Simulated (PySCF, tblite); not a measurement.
# C₇H₁₃Ga: geometry, infrared bands and NMR shifts

Wanted: the infrared bands and NMR shifts of C₇H₁₃Ga (`C=C[C](=C)[GaH][CH](C)C`), by calculation.

Programs: tblite 0.8.0 and PySCF 2.14.0, with density-fitted response routines of our own. Each step states its level of theory. These are calculated values for one molecule in the gas phase, unless marked as measured. Atoms are numbered from 0 throughout.

## Step 1: The molecule as given

21 atoms, charge 0, multiplicity 1; geometry from: force field or distance geometry start.

Bonds of the start (Å): C0–C1 1.32, C1–C2 1.47, C2–C3 1.31, C2–Ga4 2.06, Ga4–C5 1.84, C5–C6 1.53, C5–C7 1.51, C0–H8 1.09, C0–H9 1.07, C1–H10 1.10, C3–H11 1.09, C3–H12 1.08, Ga4–H13 1.67, C5–H14 1.13, C6–H15 1.11, C6–H16 1.12, C6–H17 1.12, C7–H18 1.13, C7–H19 1.12, C7–H20 1.11.

## Step 2: Geometry optimisation with GFN2-xTB

What the job is given:

```
{"job": {"kind": "relax", "xc": "GFN2-xTB", "basis": "xTB"}, "charge": 0, "multiplicity": 1}
C      2.751200     1.856200     0.421300
C      3.023000     0.603600     0.120500
C      2.001100    -0.458300     0.150900
C      2.411800    -1.663200    -0.172600
Ga    -0.007200    -0.286100     0.596400
C     -1.769700     0.187200     0.343100
C     -2.426500    -1.142200    -0.020800
C     -2.466500     1.251800    -0.477400
H      1.722700     2.101000     0.679000
H      3.525300     2.601200     0.402900
H      4.051700     0.321500    -0.133200
H      1.760900    -2.541500    -0.190100
H      3.451400    -1.844100    -0.400500
H     -0.005800    -1.458200     1.785500
H     -2.110000     0.387800     1.404300
H     -3.501100    -1.043500     0.244800
H     -1.926000    -1.959200     0.556800
H     -2.380400    -1.333500    -1.127000
H     -3.567800     1.089500    -0.260900
H     -2.362100     1.059400    -1.573700
H     -2.185000     2.287400    -0.195100
```

Command:

```sh
$ OMP_NUM_THREADS=1 python probes_run.py task.json out
```

One launch serves the whole session: the jobs run in the order shown.

The program printed:

```text
step      E/eV     max force
  0    -616.78303    4.274
  1    -617.15623    1.656
  2    -617.28206    0.860
  3    -617.33723    0.744
  4    -617.40222    0.513
  5    -617.43274    0.531
  6    -617.45678    0.404
  7    -617.47751    0.517
  8    -617.49557    0.416
  9    -617.50541    0.198
 10    -617.51133    0.185
 11    -617.51643    0.198
 12    -617.52220    0.237
 13    -617.52823    0.164
 14    -617.53321    0.151
 15    -617.53674    0.132
 16    -617.53959    0.145
 17    -617.54257    0.140
 18    -617.54615    0.166
 19    -617.55044    0.158
 20    -617.55536    0.213
 21    -617.56069    0.243
 22    -617.56619    0.178
 23    -617.57150    0.179
 24    -617.57640    0.239
 25    -617.58127    0.244
 26    -617.58600    0.209
 27    -617.59027    0.168
 28    -617.59472    0.147
 29    -617.60094    0.221
 30    -617.61029    0.306
 31    -617.62128    0.272
 32    -617.63022    0.195
 33    -617.63664    0.144
 34    -617.64212    0.194
 35    -617.64808    0.193
 36    -617.65469    0.203
 37    -617.65994    0.189
 38    -617.66601    0.172
 39    -617.67173    0.185
 40    -617.68308    0.171
 41    -617.68878    0.180
 42    -617.69661    0.181
 43    -617.70125    0.192
 44    -617.70778    0.209
 45    -617.71902    0.211
 46    -617.72382    0.130
 47    -617.72755    0.136
 48    -617.73052    0.127
 49    -617.73393    0.127
 50    -617.73669    0.104
 51    -617.73825    0.079
 52    -617.73950    0.077
 53    -617.74076    0.119
 54    -617.74226    0.106
 55    -617.74336    0.066
 56    -617.74429    0.059
 57    -617.74548    0.095
 58    -617.74737    0.153
 59    -617.75017    0.173
 60    -617.75360    0.131
 61    -617.75719    0.130
 62    -617.76072    0.130
 63    -617.76409    0.131
 64    -617.76727    0.122
 65    -617.76981    0.113
 66    -617.77158    0.100
 67    -617.77303    0.087
 68    -617.77448    0.086
 69    -617.77606    0.064
 70    -617.77681    0.064
 71    -617.77744    0.055
 72    -617.77788    0.043
 73    -617.77833    0.039
 74    -617.77875    0.051
 75    -617.77914    0.038
 76    -617.77941    0.031
 77    -617.77958    0.025
 78    -617.77969    0.022
 79    -617.77983    0.034
 80    -617.78003    0.044
 81    -617.78028    0.037
 82    -617.78055    0.034
 83    -617.78081    0.040
 84    -617.78111    0.046
 85    -617.78161    0.049
 86    -617.78239    0.067
 87    -617.78340    0.089
 88    -617.78447    0.096
 89    -617.78556    0.075
 90    -617.78678    0.078
 91    -617.78815    0.090
 92    -617.78948    0.077
 93    -617.79049    0.066
 94    -617.79119    0.073
 95    -617.79182    0.063
 96    -617.79245    0.054
 97    -617.79302    0.079
 98    -617.79360    0.078
 99    -617.79443    0.078
100    -617.79570    0.092
101    -617.79684    0.096
102    -617.79787    0.072
103    -617.79866    0.067
104    -617.79939    0.070
105    -617.80017    0.061
106    -617.80069    0.047
107    -617.80102    0.046
108    -617.80130    0.042
109    -617.80178    0.046
110    -617.80228    0.057
111    -617.80281    0.053
112    -617.80325    0.039
113    -617.80370    0.049
114    -617.80424    0.056
115    -617.80486    0.056
116    -617.80545    0.050
117    -617.80604    0.051
118    -617.80664    0.089
119    -617.80738    0.067
120    -617.80826    0.062
121    -617.80888    0.061
122    -617.80960    0.071
123    -617.81060    0.064
124    -617.81165    0.081
125    -617.81246    0.088
126    -617.81329    0.067
127    -617.81390    0.047
128    -617.81438    0.048
129    -617.81485    0.051
130    -617.81535    0.068
131    -617.81585    0.059
132    -617.81638    0.064
133    -617.81686    0.041
134    -617.81721    0.047
135    -617.81767    0.038
136    -617.81812    0.041
137    -617.81836    0.046
138    -617.81854    0.041
139    -617.81876    0.025
140    -617.81896    0.023
141    -617.81916    0.030
142    -617.81931    0.033
143    -617.81948    0.030
144    -617.81968    0.033
145    -617.81995    0.037
146    -617.82022    0.042
147    -617.82050    0.051
148    -617.82081    0.043
149    -617.82111    0.037
150    -617.82137    0.028
151    -617.82161    0.037
152    -617.82191    0.043
153    -617.82227    0.046
154    -617.82265    0.049
155    -617.82299    0.039
156    -617.82329    0.053
157    -617.82361    0.052
158    -617.82403    0.044
159    -617.82469    0.050
160    -617.82547    0.065
161    -617.82652    0.095
162    -617.82770    0.107
163    -617.82953    0.107
164    -617.83141    0.160
165    -617.83357    0.122
166    -617.83485    0.100
167    -617.83654    0.095
168    -617.83738    0.125
169    -617.83834    0.075
170    -617.83898    0.043
171    -617.83948    0.053
172    -617.83984    0.051
173    -617.84035    0.059
174    -617.84091    0.054
175    -617.84140    0.052
176    -617.84182    0.045
177    -617.84218    0.040
178    -617.84246    0.034
179    -617.84270    0.038
180    -617.84292    0.039
181    -617.84313    0.037
182    -617.84337    0.034
183    -617.84360    0.034
184    -617.84386    0.038
185    -617.84404    0.029
186    -617.84419    0.029
187    -617.84430    0.026
188    -617.84440    0.020
189    -617.84449    0.021
190    -617.84458    0.018
191    -617.84468    0.018
192    -617.84480    0.020
193    -617.84490    0.024
194    -617.84498    0.026
195    -617.84505    0.023
196    -617.84511    0.021
197    -617.84516    0.013
198    -617.84519    0.012
199    -617.84522    0.012
200    -617.84525    0.010
201    -617.84528    0.010
202    -617.84530    0.011
203    -617.84533    0.011
204    -617.84535    0.011
205    -617.84537    0.009
```

The steps of the relaxation: (not every step is listed)

```
step  energy from step 0 (eV)  largest force (eV/Å)
   0                   0.0000                4.2742
   1                  -0.3732                1.6557
   2                  -0.4990                0.8596
   3                  -0.5542                0.7438
   4                  -0.6192                0.5134
   5                  -0.6497                0.5315
   6                  -0.6737                0.4043
   7                  -0.6945                0.5169
   8                  -0.7125                0.4160
  27                  -0.8072                0.1678
  46                  -0.9408                0.1304
  65                  -0.9868                0.1133
  84                  -0.9981                0.0465
 103                  -1.0156                0.0667
 122                  -1.0266                0.0715
 141                  -1.0361                0.0299
 160                  -1.0424                0.0649
 179                  -1.0597                0.0378
 198                  -1.0622                0.0121
 200                  -1.0622                0.0105
 201                  -1.0622                0.0103
 202                  -1.0623                0.0114
 203                  -1.0623                0.0114
 204                  -1.0623                0.0112
 205                  -1.0623                0.0088
```

Distances of close pairs at the start and the end, largest changes first:

```
   bond  before (Å)  after (Å)  change (Å)
 Ga4–C5       1.842      2.084      +0.242
Ga4–H13       1.670      1.613      -0.057
 C7–H18       1.134      1.092      -0.042
 C5–H14       1.132      1.100      -0.032
 C6–H17       1.124      1.094      -0.030
 C7–H19       1.118      1.092      -0.026
 C6–H16       1.119      1.093      -0.025
  C2–C3       1.313      1.336      +0.023
```

The end geometry stands in the next job.

## Step 3: Harmonic vibrations with GFN2-xTB

What the job is given:

```
{"job": {"kind": "ir", "xc": "GFN2-xTB", "basis": "xTB"}, "charge": 0, "multiplicity": 1}
C      1.916583     1.810671     0.595976
C      2.662862     0.770497     0.240548
C      2.104389    -0.564106     0.106660
C      2.858052    -1.639501    -0.140017
Ga     0.099330    -0.949936     0.260811
C     -1.632152     0.201241     0.404484
C     -2.775266    -0.798168     0.592069
C     -1.847317     1.057742    -0.848226
H      0.859328     1.679554     0.799185
H      2.316832     2.804818     0.706538
H      3.724179     0.891612     0.045421
H      2.397208    -2.619289    -0.228048
H      3.934545    -1.603354    -0.251652
H     -0.136866    -2.543472     0.179378
H     -1.610454     0.874082     1.274341
H     -3.743341    -0.296058     0.627803
H     -2.640699    -1.360038     1.520383
H     -2.791424    -1.515376    -0.233599
H     -2.750409     1.663910    -0.754025
H     -1.953396     0.423777    -1.730496
H     -1.000903     1.728339    -1.013304
```

The program printed:

```text
mode    cm-1     km/mol
  1      12.9      0.56
  2      45.5      0.01
  3      71.3      0.25
  4     105.5      0.12
  5     140.2      1.20
  6     159.5      2.37
  7     197.5      9.73
  8     205.2      1.33
  9     226.6      1.48
 10     243.9      3.08
 11     262.0      9.08
 12     329.3     68.39
 13     384.1     42.04
 14     407.5     25.33
 15     460.2     42.10
 16     526.4      5.02
 17     563.5      5.11
 18     605.8    178.38
 19     750.1      0.27
 20     874.0     31.44
 21     889.2      8.43
 22     903.7      4.11
 23     907.8      2.46
 24     929.9      4.06
 25     972.9      8.96
 26     985.9      2.86
 27     989.0     21.23
 28     997.6      0.87
 29    1109.9      1.39
 30    1150.1     15.96
 31    1192.5      7.47
 32    1207.2     35.02
 33    1262.1      2.26
 34    1299.0      0.53
 35    1369.9     19.71
 36    1394.6     29.64
 37    1399.1      2.39
 38    1411.0      3.40
 39    1444.7    477.34
 40    1478.2     23.10
 41    1488.0      5.77
 42    1492.1      5.85
 43    1501.5      0.35
 44    1610.4      2.40
 45    1654.3      3.64
 46    2850.2     58.62
 47    2950.7     31.50
 48    2961.1     24.17
 49    2968.9     36.03
 50    2973.8     60.19
 51    2981.6     59.22
 52    2983.7     61.60
 53    2986.0     23.20
 54    3003.0     33.06
 55    3017.6     47.80
 56    3032.4    121.47
 57    3112.6     44.89
```

Which atoms move in the most intense modes:

```
cm⁻¹  km/mol                                   atoms
 329    68.4                       H13 43 %, C2 13 %
 606   178.4                                H13 89 %
1445   477.3                                H13 85 %
2850    58.6                                H14 93 %
2974    60.2                      H18 50 %, H19 34 %
2982    59.2                      H15 66 %, H19 14 %
2984    61.6  H19 33 %, H15 20 %, H18 20 %, H11 19 %
3032   121.5                                H12 86 %
```

## Step 4: Shielding tensors: PBE0/pcSseg-1

Same as in step 3 but for these lines:

```diff
@@ -1,2 +1,2 @@
-{"job": {"kind": "ir", "xc": "GFN2-xTB", "basis": "xTB"}, "charge": 0, "multiplicity": 1}
+{"job": {"kind": "nmr", "xc": "PBE0", "basis": "pcSseg-1"}, "charge": 0, "multiplicity": 1}
 C      1.916583     1.810671     0.595976
```

Level: GIAO PBE0/pcSseg-1 NMR shielding, non-relativistic, gas phase.

The program printed:

```text
coarse grid: 75816 points
cycle   1  E = -2198.3997265825  dE =  3.103e-02  |g| = 1.049e+00  |ddm| = 4.143e+00
cycle   2  E = -2198.3239688105  dE =  7.576e-02  |g| = 1.249e+00  |ddm| = 1.441e+00
cycle   3  E = -2198.5250808216  dE = -2.011e-01  |g| = 1.028e-01  |ddm| = 9.156e-01
cycle   4  E = -2198.5263628969  dE = -1.282e-03  |g| = 5.615e-02  |ddm| = 1.228e-01
cycle   5  E = -2198.5271293654  dE = -7.665e-04  |g| = 1.306e-02  |ddm| = 4.964e-02
cycle   6  E = -2198.5271710303  dE = -4.166e-05  |g| = 4.009e-03  |ddm| = 1.466e-02
cycle   7  E = -2198.5271752071  dE = -4.177e-06  |g| = 1.125e-03  |ddm| = 4.649e-03
final grid: 161584 points
cycle   8  E = -2198.5271943068  dE =  3.084e-07  |g| = 1.638e-03  |ddm| = 3.938e-03
cycle   9  E = -2198.5271930740  dE =  1.233e-06  |g| = 2.669e-03  |ddm| = 4.216e-03
cycle  10  E = -2198.5271950228  dE = -1.949e-06  |g| = 2.512e-04  |ddm| = 2.643e-03
cycle  11  E = -2198.5271950392  dE = -1.645e-08  |g| = 3.712e-05  |ddm| = 2.272e-04
cycle  12  E = -2198.5271950396  dE = -3.683e-10  |g| = 5.817e-06  |ddm| = 4.785e-05
converged SCF energy = -2198.5271950396

GIAO shielding tensors (ppm)
atom      isotropic    diamagn.    paramagn.     s11        s22        s33       span
  0 C       57.218     258.327    -201.108    -46.553     67.218    150.990    197.542
  1 C       36.231     254.054    -217.823    -78.279     44.028    142.945    221.224
  2 C       13.080     263.313    -250.233    -78.424    -23.397    141.061    219.485
  3 C       44.772     252.605    -207.833    -65.597     50.947    148.966    214.563
  4 Ga    1169.933    2640.491   -1470.558   1034.258   1213.191   1262.349    228.091
  5 C      153.867     249.501     -95.634    139.625    154.708    167.268     27.643
  6 C      160.271     246.543     -86.272    146.110    154.341    180.363     34.253
  7 C      166.840     248.310     -81.470    151.667    162.326    186.526     34.859
  8 H       25.500      35.269      -9.769     22.456     25.772     28.274      5.818
  9 H       26.062      29.189      -3.127     24.436     25.332     28.417      3.981
 10 H       24.704      30.264      -5.560     22.961     23.856     27.295      4.334
 11 H       25.456      31.875      -6.420     22.539     23.264     30.566      8.027
 12 H       25.044      29.644      -4.600     22.203     24.630     28.298      6.095
 13 H       25.319      31.223      -5.904     20.567     21.814     33.576     13.009
 14 H       29.922      33.030      -3.108     26.479     28.646     34.641      8.162
 15 H       30.170      28.568       1.602     25.843     27.862     36.806     10.962
 16 H       29.793      29.720       0.073     25.251     27.665     36.462     11.211
 17 H       30.093      30.252      -0.160     26.152     28.778     35.348      9.196
 18 H       30.272      29.835       0.437     26.340     27.292     37.185     10.845
 19 H       30.682      31.628      -0.946     27.114     28.927     36.005      8.891
 20 H       29.892      31.942      -2.050     24.191     29.490     35.994     11.803
```

It took 93 s on 1 thread of Arm Neoverse N1, shared host; peak memory 0.98 GiB.

Shifts follow as δ = σ(reference) − σ, with reference shieldings (ppm) from runs at the same level and on the same kind of geometry: ¹H TMS 31.72, ¹³C TMS 186.9. The references are single molecules in the gas phase. Atoms listed in one row are averaged.

```
                       atoms                         environment  σ (ppm)  δ (ppm)
                          C2     fully substituted alkene carbon     13.1    173.8
                          C1                           alkene CH     36.2    150.7
                          C3                terminal =CH2 carbon     44.8    142.2
                          C0                terminal =CH2 carbon     57.2    129.7
                          C5                 sp3 CH bonded to Ga    153.9     33.1
                      C6, C7                       methyl carbon    163.6     23.4
                         H10            hydrogen on an alkene CH    24.70     7.01
                         H12  hydrogen on a terminal =CH2 carbon    25.04     6.67
                         H13      hydrogen on a Ga bonded to 2 C    25.32     6.40
                         H11  hydrogen on a terminal =CH2 carbon    25.46     6.26
                          H8  hydrogen on a terminal =CH2 carbon    25.50     6.22
                          H9  hydrogen on a terminal =CH2 carbon    26.06     5.66
                         H14  hydrogen on an sp3 CH bonded to Ga    29.92     1.80
H15, H16, H17, H18, H19, H20         hydrogen on a methyl carbon    30.15     1.57
                         Ga4                 Ga bonded to 2 C, H     1170        –
```

Charges from the same density, by scheme (e):

```
 atoms  Mulliken    IAO  Hirshfeld  ESP fit
    C0     -0.20  -0.31      -0.10    -0.43
    C1     -0.09  -0.13      -0.05    -0.15
    C2     -0.58  -0.23      -0.12    -0.05
    C3     -0.11  -0.28      -0.10    -0.44
   Ga4      0.79   0.58       0.45     0.52
    C5     -0.68  -0.34      -0.12     0.35
C6, C7     -0.21  -0.40      -0.13    -0.46
```

Mayer bond orders: C0–C1 1.92, C1–C2 1.03, C2–C3 1.89, C2–Ga4 0.71, Ga4–C5 0.80, C5–C6 1.02, C5–C7 1.02.

## Step 5: What came out

```
                                                               quantity                                               value
                              strongest single infrared mode (GFN2-xTB)                               1445 cm⁻¹, 477 km/mol
                                           zero-point energy (GFN2-xTB)                                      105.0 kcal/mol
¹³C shifts against TMS (PBE0/pcSseg-1, means over atoms taken as alike)          173.8, 150.7, 142.2, 129.7, 33.1, 23.4 ppm
 ¹H shifts against TMS (PBE0/pcSseg-1, means over atoms taken as alike)  7.01, 6.67, 6.40, 6.26, 6.22, 5.66, 1.80, 1.57 ppm
                                       shieldings of Ga (PBE0/pcSseg-1)                                      Ga4 1169.9 ppm
```

Relaxing lowered the energy by 1.062 eV in 205 steps; the close pair that moved most is Ga4–C5, from 1.842 to 2.084 Å. All 57 modes are real, so the xTB geometry is a minimum. The strongest single mode, at 1445 cm⁻¹, moves mainly H13. GFN2-xTB is a fitted tight-binding method: band positions and strengths are rough. Its intensities can rank the bands wrongly. H10 (hydrogen on an alkene CH) lies farthest downfield among hydrogen, at 7.01 ppm; attached to an sp2 carbon and in the plane of the double bond. Spin-orbit coupling is left out, which matters for shieldings and couplings at and beside the heavy atoms.
